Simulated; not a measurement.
# TiCl2: energy against volume, part 3 of 3

The task, for TiCl2: follow energy and moments against volume.

DFT PBEsol, scalar-relativistic, plane waves, PAW. Earlier steps stand in the parts before.

## 8. V/V0 = 1.1, start: antiferromagnetic in the cell, signs +-

Contents of input.yaml:

```yaml
crystal:
  lattice:
    - [6.1325070682, 0.0, 0.0]
    - [0.0, 6.1325070682, 0.0]
    - [0.0, 0.0, 3.6290581581]
  atoms:
    - { symbol: Ti, position: [0.0, 0.0, 0.0], spin: 1.0 }
    - { symbol: Ti, position: [0.5, 0.5, 0.5], spin: -1.0 }
    - { symbol: Cl, position: [0.2939519417, 0.2939519417, 0.0] }
    - { symbol: Cl, position: [0.7060480583, 0.7060480583, 0.0] }
    - { symbol: Cl, position: [0.7939519417, 0.2060480583, 0.5] }
    - { symbol: Cl, position: [0.2060480583, 0.7939519417, 0.5] }
basis:
  ecutwfc: 420
kpoints:
  mp_grid: { grid: [6, 6, 10] }
hamiltonian:
  xc: pbesol
scf:
  occupations: { method: gaussian, width: 0.1 }
  lower_state_search: "off"
output:
  forces: true
  stress: true
  eigenvalues: true
  populations: true
  write_density: true
  write_potential: true
  elf: true
  volumetric_format: npy
magnetization:
  spin_polarized: true
```

Command:

```console
> dft run input.yaml --threads 1 --pin off --max-ram 2560MiB --backend cpu --events-out ev --progress --plain --runs-dir out
```

Log, cut to the lines that bear on the results:

```text
Warning: RAYON_NUM_THREADS=1 ignored (pool sized by the plan → 1); use --threads N
[...]
Pseudopotentials: kind: paw
Pseudopotential: Ti, paw, valence charge 12, recommended cutoff 420 eV (normal), Ti.paw
Pseudopotential: Cl, paw, valence charge 7, recommended cutoff 420 eV (normal), Cl.paw
Functional definition: PBEsol
[...]
Crystal: 6 atoms, lattice volume = 136.480 Å³
[...]
        0.000001      -4.526772       0.000000
        0.000000       0.000000      -5.716466
  P = ⅓ Tr σ = -4.9233 GPa (-49.233 kbar)
--- Band table (eV; the first three rows and the last of 156) ---
[...]
--- Löwdin populations: 6 sites ---
  site symbol       q [e]    m [muB]
     0     Ti     11.2175     1.7815
     1     Ti     11.2175    -1.7815
     2     Cl      7.3306     0.0036
     3     Cl      7.3306     0.0036
     4     Cl      7.3306    -0.0036
     5     Cl      7.3306    -0.0036
  spilling = 0.004666 (of n_electrons = 52.000000)
```

Wall time 90 s (1 thread of Arm Neoverse V2, shared host); peak memory 0.72 GiB.

Per atom:

```
atom  moment in the atom's sphere (μB)  Löwdin electrons
 Ti1                              1.35             11.22
 Ti2                             -1.35             11.22
 Cl3                              0.00              7.33
 Cl4                              0.00              7.33
 Cl5                              0.00              7.33
 Cl6                              0.00              7.33
```

The Löwdin counts miss 0.24 of the 52 electrons, which the atomic orbitals do not span, so they are no charges.

Density in a lattice plane of the grid's cell (edges 6.13 and 6.13 Å, at 0.000 of the third edge), which holds Ti and Cl.

Ten even steps from ' ' (-0.06 e/Å³) to '@' (10.24 e/Å³):
```
%%**--..                                    --**
--::..                                      ..::
                                                
                              ..........        
                            ......  ......      
                            ....      ....      
                              ..........        
                              ........          
                                                
                                                
                                                
            ........                            
          ..........                            
        ....      ....                          
        ......  ......                          
          ..........                            
                                                
--::..                                      ..::
%%**--                                    ..--**
@@%%++..                                  ..++%%
```
Columns run along the first of these edges and rows up along the second, over one cell in 24 and 20 even steps from the bottom left corner. Atoms in the plane (fractional): Ti at (0.00, 0.00), Cl at (0.29, 0.29), Cl at (0.71, 0.71).

ELF in the same plane.

Values, 12 rows by 12 columns:
```
0.60 0.59 0.11 0.06 0.02 0.01 0.08 0.46 0.62 0.49 0.09 0.37
0.19 0.11 0.08 0.05 0.02 0.02 0.39 0.83 0.88 0.87 0.69 0.09
0.07 0.06 0.05 0.03 0.02 0.04 0.58 0.87 0.65 0.66 0.87 0.49
0.06 0.02 0.02 0.02 0.02 0.07 0.52 0.83 0.56 0.65 0.88 0.62
0.02 0.01 0.02 0.04 0.07 0.08 0.27 0.71 0.83 0.87 0.83 0.46
0.01 0.08 0.39 0.58 0.52 0.27 0.11 0.27 0.52 0.58 0.39 0.08
0.02 0.46 0.83 0.87 0.83 0.71 0.27 0.08 0.07 0.04 0.02 0.01
0.06 0.62 0.88 0.65 0.56 0.83 0.52 0.07 0.02 0.02 0.02 0.02
0.07 0.49 0.87 0.66 0.65 0.87 0.58 0.04 0.02 0.03 0.05 0.06
0.19 0.09 0.69 0.87 0.88 0.83 0.39 0.02 0.02 0.05 0.08 0.11
0.60 0.37 0.09 0.49 0.62 0.46 0.08 0.01 0.02 0.06 0.11 0.59
0.00 0.60 0.19 0.07 0.06 0.02 0.01 0.02 0.06 0.07 0.19 0.60
```
Columns run along the first of these edges and rows up along the second, over one cell in 12 and 12 even steps from the bottom left corner. Atoms in the plane (fractional): Ti at (0.00, 0.00), Cl at (0.29, 0.29), Cl at (0.71, 0.71).

Both are smooth fields of the valence electrons: close to the nuclei they are not physical.

Spin density (up less down) in a lattice plane of the grid's cell (edges 6.13 and 6.13 Å, at 0.000 of the third edge), which holds Ti and Cl.

Values in e/Å³, 12 rows by 12 columns:
```
 0.59  0.30  0.07  0.02  0.00  0.00  0.00  0.00  0.00  0.00  0.02  0.02
 0.09  0.07  0.03  0.01  0.00  0.00  0.00  0.00 -0.01 -0.01  0.00  0.02
 0.02  0.02  0.01  0.00  0.00  0.00  0.00  0.01 -0.01 -0.02 -0.01  0.00
 0.00  0.00  0.00  0.00 -0.01 -0.01  0.00  0.01  0.01 -0.01 -0.01  0.00
 0.00  0.00  0.00  0.00 -0.01 -0.02 -0.02 -0.01  0.01  0.01  0.00  0.00
 0.00  0.00  0.00  0.00  0.00 -0.02 -0.02 -0.02  0.00  0.00  0.00  0.00
 0.00  0.00  0.00  0.01  0.01 -0.01 -0.02 -0.02 -0.01  0.00  0.00  0.00
 0.00  0.00 -0.01 -0.01  0.01  0.01  0.00 -0.01 -0.01  0.00  0.00  0.00
 0.02  0.00 -0.01 -0.02 -0.01  0.01  0.00  0.00  0.00  0.00  0.01  0.02
 0.09  0.02  0.00 -0.01 -0.01  0.00  0.00  0.00  0.00  0.01  0.03  0.07
 0.59  0.02  0.02  0.00  0.00  0.00  0.00  0.00  0.00  0.02  0.07  0.30
 1.34  0.59  0.09  0.02  0.00  0.00  0.00  0.00  0.00  0.02  0.09  0.59
```
Columns run along the first of these edges and rows up along the second, over one cell in 12 and 12 even steps from the bottom left corner. Atoms in the plane (fractional): Ti at (0.00, 0.00), Cl at (0.29, 0.29), Cl at (0.71, 0.71).

The highest ELF values outside the cores: 0.89 in the shell around Cl, 0.7 Å from Cl.

This run gives -1533.1446 eV/atom at zero smearing, pressure -4.92 GPa, largest force 0.268 eV/Å and no gap on the mesh. Site moments in spheres: Ti +1.35, Ti -1.35 μB; cell moment 0.00 μB.

## 9. V/V0 = 1.18, start: antiferromagnetic in the cell, signs +-

Edit input.yaml of step 8 so:

```diff
@@ -2,5 +2,5 @@
   lattice:
-    - [6.1325070682, 0.0, 0.0]
-    - [0.0, 6.1325070682, 0.0]
-    - [0.0, 0.0, 3.6290581581]
+    - [6.2777087757, 0.0, 0.0]
+    - [0.0, 6.2777087757, 0.0]
+    - [0.0, 0.0, 3.7149847515]
   atoms:
@@ -26,6 +26,2 @@
   populations: true
-  write_density: true
-  write_potential: true
-  elf: true
-  volumetric_format: npy
 magnetization:
```

Command:

```console
> dft run input.yaml --threads 1 --pin off --max-ram 2560MiB --backend cpu --events-out ev --progress --plain --runs-dir out
```

Log:

```text
[... 54 lines left out ...]
SCF 1 converged in 22 iterations: F = -9198.509518 eV  dr2 = 2.40e-8
SCF converged after 22 iterations
an eigenvalue changed by more than its tolerance at an iteration that met the thresholds in force, so the SCF went on 1 time: the last check found none over its tolerance
Magnetization: 0.0001 μB (26.0000 up, 26.0000 down)
Absolute magnetization: 3.8213 μB (∫|ρ↑−ρ↓|, with the PAW one-centre terms)
Spin contamination: 1.7549 ħ² per cell (⟨S²⟩ above its minimum at these occupations)
Per-site moments (μB) at R_I (Å): [(1.4344421274520132, 1.0754004456221746), (-1.4343829603672724, 1.0754004456221746), (5.6474873699558775e-5, 1.0754004456221746), (5.647487369959223e-5, 1.0754004456221746), (-5.412639809381628e-5, 1.0754004456221746), (-5.4126398093867336e-5, 1.0754004456221746)]
Free energy (F): -9198.509518 eV
Harris-Foulkes:  -9198.509518 eV  (|F-HF|=1.98e-8)
Internal energy: -9198.471003 eV  (E = F + TS)
E sigma→0 (E₀):  -9198.490260 eV
Entropy (-TS):   -0.038515 eV (-6.419 meV/atom)
Fermi energy:    6.240141 eV
--- Per-component energies (eV) ---
  E_band       = -563.551379
  E_kinetic    = 1179.396124
  E_local      = -3576.601869  (includes V_loc(G=0)·N_el)
  E_nonlocal   = 143.134471
  E_hartree    = 1373.298964
  E_xc         = -611.447644
  E_vxc        = -720.859855  (∫ρ·V_xc dr)
  E_paw        = -4616.080001  (= ΣΔE_a)
  E_vpaw       = -335.216840  (= ΣTr[D̂ρ^β])
  E_aug_tail   = 0.000618  (compensation charges beyond the density's cutoff)
  E_ewald      = -3090.764162
  E_core_change = 0.592497  (= ΣΔE_core)
  E_smearing   = -0.038515  (= −TS)
  E_closure    = -0.000000  (closes the sum)
  Σ components = -9198.509518   (vs F -9198.509518, Δ=0.00e0)
--- Forces (eV/Å), atoms counted from 1 ---
  atom   1  Ti    -0.00000000    -0.00000000     0.00000000
  atom   2  Ti     0.00000000     0.00000000     0.00000000
  atom   3  Cl     0.26737367     0.26737367     0.00000000
  atom   4  Cl    -0.26737367    -0.26737367     0.00000000
  atom   5  Cl     0.26734873    -0.26734873     0.00000000
  atom   6  Cl    -0.26734873     0.26734873     0.00000000
  max |Σ_I F_I| component: 5.55e-17 eV/Å
--- Stress (GPa, compression-positive) ---
       -6.676581       0.000012       0.000000
        0.000012      -6.676581       0.000000
        0.000000       0.000000      -7.738552
  P = ⅓ Tr σ = -7.0306 GPa (-70.306 kbar)
--- Band table (eV; the first three rows and the last of 156) ---
  k-point 0 ↑: bands = ["-51.6321", "-50.1926", "-28.1180", "-27.9862", "-27.9762", "-26.8374", "-26.4848", "-26.4329", "-10.8653", "-10.2924", "-10.2898", "-10.2201", "-1.0235", "0.4161", "0.4820", "0.6755", "0.7266", "1.3961", "1.4676", "1.5569", "2.3999", "2.4316", "2.4378", "2.8408", "5.4133", "6.0903", "6.2816", "6.5433", "7.2330", "7.3562", "8.0335", "8.1673", "8.3853"]
  k-point 1 ↑: bands = ["-51.6319", "-50.1924", "-28.1174", "-27.9860", "-27.9798", "-26.8367", "-26.4846", "-26.4367", "-10.8295", "-10.2856", "-10.2834", "-10.2118", "-0.9547", "0.4791", "0.4962", "0.6617", "0.7040", "1.3627", "1.3694", "1.4239", "2.1471", "2.3723", "2.3853", "2.8053", "5.5436", "6.0885", "6.2614", "6.6310", "7.1912", "7.4498", "7.9978", "8.3192", "8.4345"]
  k-point 2 ↑: bands = ["-51.6315", "-50.1919", "-28.1157", "-27.9890", "-27.9853", "-26.8347", "-26.4839", "-26.4468", "-10.7295", "-10.2678", "-10.2663", "-10.1946", "-0.7603", "0.5218", "0.6268", "0.6487", "0.6637", "0.9458", "1.2753", "1.3131", "1.5707", "2.2145", "2.2412", "2.6874", "5.8434", "6.0989", "6.2175", "6.8297", "7.1989", "7.6881", "7.8972", "8.2725", "8.4104"]
  k-point 77 ↓: bands = ["-51.6302", "-50.1907", "-28.1114", "-28.0130", "-27.9835", "-26.8297", "-26.4822", "-26.4730", "-10.2812", "-10.2747", "-10.2420", "-10.2415", "-0.4940", "-0.4352", "0.1410", "0.1593", "0.9076", "0.9464", "0.9682", "1.0392", "2.1106", "2.1255", "2.2959", "2.3186", "5.9456", "6.0612", "6.6615", "7.4088", "7.5931", "7.6795", "7.7867", "8.1719", "8.4030"]
--- Löwdin populations: 6 sites ---
  site symbol       q [e]    m [muB]
     0     Ti     11.1569     1.8486
     1     Ti     11.1569    -1.8486
     2     Cl      7.3659     0.0062
     3     Cl      7.3659     0.0062
     4     Cl      7.3659    -0.0062
     5     Cl      7.3659    -0.0062
  spilling = 0.004282 (of n_electrons = 52.000000)
```

Run time: 98 s. Hardware: 1 thread of Arm Neoverse V2, shared host; peak memory 0.75 GiB.

This run gives -1533.0817 eV/atom at zero smearing, pressure -7.03 GPa, largest force 0.378 eV/Å and no gap on the mesh. Site moments in spheres: Ti +1.43, Ti -1.43 μB; cell moment 0.00 μB.

## 10. Summary: the volume

The cell is scaled evenly at fixed fractional positions; V0 is the volume of the base cell. Start: antiferromagnetic in the cell, signs +-. Site moments are spin moments in atom-centred spheres that scale with the neighbour distance.

```
V/V0  energy above the lowest (meV/atom)  pressure (GPa)  cell moment (μB)   site moments (μB)
0.80                                 160            18.1              0.00  Ti +0.11, Ti -0.11
0.86                                57.0             9.2              0.00  Ti +0.44, Ti -0.44
0.92                                9.95             3.4              0.00  Ti +0.72, Ti -0.72
0.96                                0.00             0.7              0.00  Ti +0.91, Ti -0.91
1.00                                1.79            -1.1              0.00  Ti +1.12, Ti -1.12
1.04                                11.5            -2.7              0.00  Ti +1.26, Ti -1.26
1.10                                41.4            -4.9              0.00  Ti +1.35, Ti -1.35
1.18                                 104            -7.0              0.00  Ti +1.43, Ti -1.43
```

## 11. Results

This closing draws on all 3 parts.

| quantity | value |
| --- | --- |
| lowest point, start “antiferromagnetic in the cell, signs +-” | V/V0 = 0.96 |

What this shows: For the start “antiferromagnetic in the cell, signs +-” the lowest point lies at V/V0 = 0.96. The pressure passes through zero near V/V0 = 0.975, about 20.17 Å³/atom. 
